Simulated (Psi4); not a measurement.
# GaBH3ClO (SMILES O[B](Cl)[GaH2]): BLYP/6-31G(d) (spherical functions)

What is the vertical ionisation energy of GaBH3ClO at BLYP/6-31G* (spherical functions)? 

The calculation is run with Psi4 1.11.

## (1) The structure to begin with

GaBH3ClO has 7 atoms, charge 0, and is taken as a singlet. As SMILES, `O[B](Cl)[GaH2]`. The coordinates come from a PBE0-D4/def2-TZVP relaxation. This is one conformer, not always the lowest.

Bond lengths: O1–B2 1.344 Å, B2–Cl3 1.789 Å, B2–Ga4 2.095 Å, O1–H5 0.965 Å, Ga4–H6 1.572 Å, Ga4–H7 1.572 Å. Angles: O1–B2–Cl3 118.4°, O1–B2–Ga4 123.4°, Cl3–B2–Ga4 118.3°, B2–O1–H5 114.1°, B2–Ga4–H6 121.3°, B2–Ga4–H7 121.3°, H6–Ga4–H7 117.4°.

## (2) A single-point energy at BLYP/6-31G(d) (spherical functions)

Contents of input.inp:

```
memory 2200 mb

molecule geom {
  0 1
  O
  B 1 1.344214
  Cl 2 1.788539 1 118.374
  Ga 2 2.094733 1 123.37232 3 179.99219
  H 1 0.965448 2 114.08867 3 -0.01238
  H 4 1.572289 2 121.27201 1 -91.53881
  H 4 1.572367 6 117.36431 2 177.5162
  symmetry c1
  no_reorient
  no_com
}

set {
  basis                6-31G*
  reference            rks
  puream               true
  e_convergence        1e-09
  d_convergence        1e-08
  scf_type             pk
  dft_radial_points    99
  dft_spherical_points 590
}

e_tot, wfn = energy("blyp", return_wfn=True)
oeprop(wfn, "WIBERG_LOWDIN_INDICES", "MAYER_INDICES", "QUADRUPOLE", title="BLYP")
```

Launch:

```
$ psi4 input.inp input.out -n 1
```

input.out:

```text
[...]
  Running in c1 symmetry.
[...]
  Nuclear repulsion =  275.852683058120704
[...]
  Multiplicity = 1
[...]
  Nalpha       = 32
  Nbeta        = 32
[...]
    Number of basis functions: 84
[...]
   @RKS iter   1: -2484.40832274225750   -1.05333e+00   3.74495e-02 DIIS/ADIIS
[...]
   @RKS iter  14: -2486.72117371582135   -9.09495e-13   3.63132e-09 DIIS
[...]
    Orbital Energies [Eh]
    ---------------------
    Doubly Occupied:
       1A   -371.051719     2A   -100.727094     3A    -45.380232
       4A    -40.238941     5A    -40.234910     6A    -40.234692
       7A    -18.837216     8A     -9.173408     9A     -7.003216
      10A     -6.997833    11A     -6.996654    12A     -6.599443
      13A     -5.280878    14A     -3.616803    15A     -3.605195
      16A     -3.604161    17A     -0.960421    18A     -0.753959
      19A     -0.734049    20A     -0.728882    21A     -0.728301
      22A     -0.724414    23A     -0.722634    24A     -0.527901
      25A     -0.420633    26A     -0.400792    27A     -0.344310
      28A     -0.344236    29A     -0.284862    30A     -0.282807
      31A     -0.259256    32A     -0.229391
[...]
  @RKS Final Energy: -2486.72117371582135
   => Energetics <=
    Nuclear Repulsion Energy =            275.8526830581207037
    One-Electron Energy =               -4006.2860974112045369
    Two-Electron Energy =                1360.7798971422494105
    DFT Exchange-Correlation Energy =    -117.0676565049870845
    Empirical Dispersion Energy =           0.0000000000000000
    VV10 Nonlocal Energy =                  0.0000000000000000
    Total Energy =                      -2486.7211737158213509
[...]
 Multipole Moments:
 ------------------------------------------------------------------------------------
     Multipole            Electronic (a.u.)      Nuclear  (a.u.)        Total (a.u.)
 ------------------------------------------------------------------------------------
 L = 1.  Multiply by 2.5417464519 to convert [e a0] to [Debye]
 Dipole X            :         -0.0001729            0.0002479            0.0000750
 Dipole Y            :          3.0688928           -3.4005042           -0.3316114
 Dipole Z            :          2.5708102           -3.1783437           -0.6075335
 Magnitude           :                                                    0.6921438
 L = 2.  Multiply by 1.3450342976 to convert [e a0^2] to [Debye ang]
 Quadrupole XX       :        -45.0941263           12.8861555          -32.2079707
 Quadrupole XY       :          0.0051309            0.0021054            0.0072363
[...]
```

Wall time 9.3 s (1 thread of Intel Xeon 6975P-C (Granite Rapids), shared host); peak memory 1 GiB.

## (3) The doublet cation: energy and forces at UBLYP/6-31G(d) (spherical functions)

Contents of job.py:

```python
import psi4

psi4.set_memory(2200000000)
psi4.set_num_threads(1)
psi4.set_output_file('bclgah3o.out', False)

molecule = psi4.geometry("""
1 2
O
B 1 1.344214
Cl 2 1.788539 1 118.374
Ga 2 2.094733 1 123.37232 3 179.99219
H 1 0.965448 2 114.08867 3 -0.01238
H 4 1.572289 2 121.27201 1 -91.53881
H 4 1.572367 6 117.36431 2 177.5162
symmetry c1
no_reorient
no_com
""")

options = {'reference': 'uks', 'puream': True, 'e_convergence': 1e-09, 'd_convergence': 1e-08, 'scf_type': 'pk', 'dft_radial_points': 99, 'dft_spherical_points': 590, 'maxiter': 100}
psi4.set_options(options)

E, wfn = psi4.gradient('blyp/6-31G*', molecule=molecule, return_wfn=True)
psi4.oeprop(wfn, 'MULLIKEN_CHARGES', 'QUADRUPOLE', 'DIPOLE', title='BLYP')
print('gradient / Eh bohr^-1')
print(E.np.round(6))
print(f'energy = {wfn.energy():.10f} Eh')
```

Launch:

```
$ python job.py
```

bclgah3o.out:

```text
[...]
  Running in c1 symmetry.
[...]
  Nuclear repulsion =  275.852683058120704
[...]
  Multiplicity = 2
[...]
  Nalpha       = 32
  Nbeta        = 31
[...]
    Number of basis functions: 84
[...]
   @UKS iter   1: -2483.94733626773495   -5.92339e-01   3.75491e-02 DIIS/ADIIS
[...]
   @UKS iter  19: -2486.37921977858423   -9.09495e-13   5.28267e-09 DIIS
[...]
   @S^2 Observed:                7.523035502E-01
[...]
    Orbital Energies [Eh]
    ---------------------
    Alpha Occupied:
       1A   -371.305369     2A   -100.966658     3A    -45.632782
       4A    -40.490869     5A    -40.488899     6A    -40.486962
       7A    -19.053894     8A     -9.410840     9A     -7.243310
      10A     -7.234813    11A     -7.233385    12A     -6.859460
      13A     -5.533752    14A     -3.867223    15A     -3.861954
      16A     -3.855591    17A     -1.173767    18A     -0.988567
      19A     -0.984948    20A     -0.981436    21A     -0.979056
      22A     -0.977148    23A     -0.976425    24A     -0.749765
      25A     -0.659927    26A     -0.627304    27A     -0.567875
      28A     -0.559956    29A     -0.503861    30A     -0.499488
      31A     -0.485091    32A     -0.484591
[...]
  @UKS Final Energy: -2486.37921977858423
   => Energetics <=
    Nuclear Repulsion Energy =            275.8526830581207037
    One-Electron Energy =               -3991.0230887576035457
    Two-Electron Energy =                1345.5354876117858112
    DFT Exchange-Correlation Energy =    -116.7443016908872124
    Empirical Dispersion Energy =           0.0000000000000000
    VV10 Nonlocal Energy =                  0.0000000000000000
    Total Energy =                      -2486.3792197785842291
[...]
  -Total Gradient:
     Atom            X                  Y                   Z
    ------   -----------------  -----------------  -----------------
       1        0.000002601437    -0.037450545858    -0.027432941630
       2        0.000015022045     0.060690335794     0.043147363765
       3        0.000006838014    -0.017414717456    -0.013862013179
       4       -0.000009705439    -0.033297615371    -0.024618453647
       5       -0.000009392435     0.014762667464     0.012608983439
       6       -0.011981665474     0.006374392384     0.005040393715
       7        0.011976191005     0.006331327091     0.005123859473
[...]
 Multipole Moments:
 ------------------------------------------------------------------------------------
     Multipole            Electronic (a.u.)      Nuclear  (a.u.)        Total (a.u.)
 ------------------------------------------------------------------------------------
 L = 1.  Multiply by 2.5417464519 to convert [e a0] to [Debye]
 Dipole X            :         -0.0003425            0.0002479           -0.0000946
 Dipole Y            :          3.2111383           -3.4005042           -0.1893659
 Dipole Z            :          2.7413068           -3.1783437           -0.4370370
 Magnitude           :                                                    0.4762990
 L = 2.  Multiply by 1.3450342976 to convert [e a0^2] to [Debye ang]
 Quadrupole XX       :        -41.2238309           12.8861555          -28.3376753
 Quadrupole XY       :          0.0002984            0.0021054            0.0024038
[...]
  Mulliken Charges: (a.u.)
   Center  Symbol    Alpha    Beta     Spin     Total
       1     O     4.20655  4.19814  0.00841 -0.40469
       2     B     2.40704  2.14987  0.25717  0.44309
       3    CL     8.55247  8.31251  0.23997  0.13502
       4    GA    15.65210 15.35103  0.30107 -0.00314
       5     H     0.27675  0.25396  0.02279  0.46929
       6     H     0.45251  0.36730  0.08521  0.18019
       7     H     0.45257  0.36718  0.08539  0.18024
   Total alpha = 32.00000, Total beta = 31.00000, Total charge =  1.00000
```

The script printed:

```text
gradient / Eh bohr^-1
[[ 3.0000e-06 -3.7451e-02 -2.7433e-02]
 [ 1.5000e-05  6.0690e-02  4.3147e-02]
 [ 7.0000e-06 -1.7415e-02 -1.3862e-02]
 [-1.0000e-05 -3.3298e-02 -2.4618e-02]
 [-9.0000e-06  1.4763e-02  1.2609e-02]
 [-1.1982e-02  6.3740e-03  5.0400e-03]
 [ 1.1976e-02  6.3310e-03  5.1240e-03]]
energy = -2486.3792197786 Eh
```

It took 25 s on 1 thread of Intel Xeon 6975P-C (Granite Rapids), shared host; peak memory 1 GiB.

## (4) Outcome

Level: BLYP/6-31G* (spherical functions).

```
                                          quantity           value
                    singlet GaBH3ClO: total energy  -2486.72117 Eh
                   singlet GaBH3ClO: dipole moment          1.76 D
                     singlet GaBH3ClO: HOMO energy        -6.24 eV
                     singlet GaBH3ClO: LUMO energy        -2.41 eV
                   singlet GaBH3ClO: HOMO–LUMO gap         3.83 eV
                      doublet cation: total energy  -2486.37922 Eh
doublet cation: HOMO energy (highest over α and β)       -12.86 eV
 doublet cation: LUMO energy (lowest over α and β)       -12.35 eV
                              doublet cation: ⟨S²⟩           0.752
          doublet cation: largest force on an atom      3.829 eV/Å
vertical ionisation energy (to the doublet cation)        9.305 eV
```

What this shows: The vertical ionisation energy comes to 9.31 eV (898 kJ/mol). The negative HOMO energy of the first species, 6.24 eV, lies 3.06 eV below that difference. Mulliken charges (doublet cation) run from -0.40 on O1 to +0.47 on H5; they depend strongly on the basis.
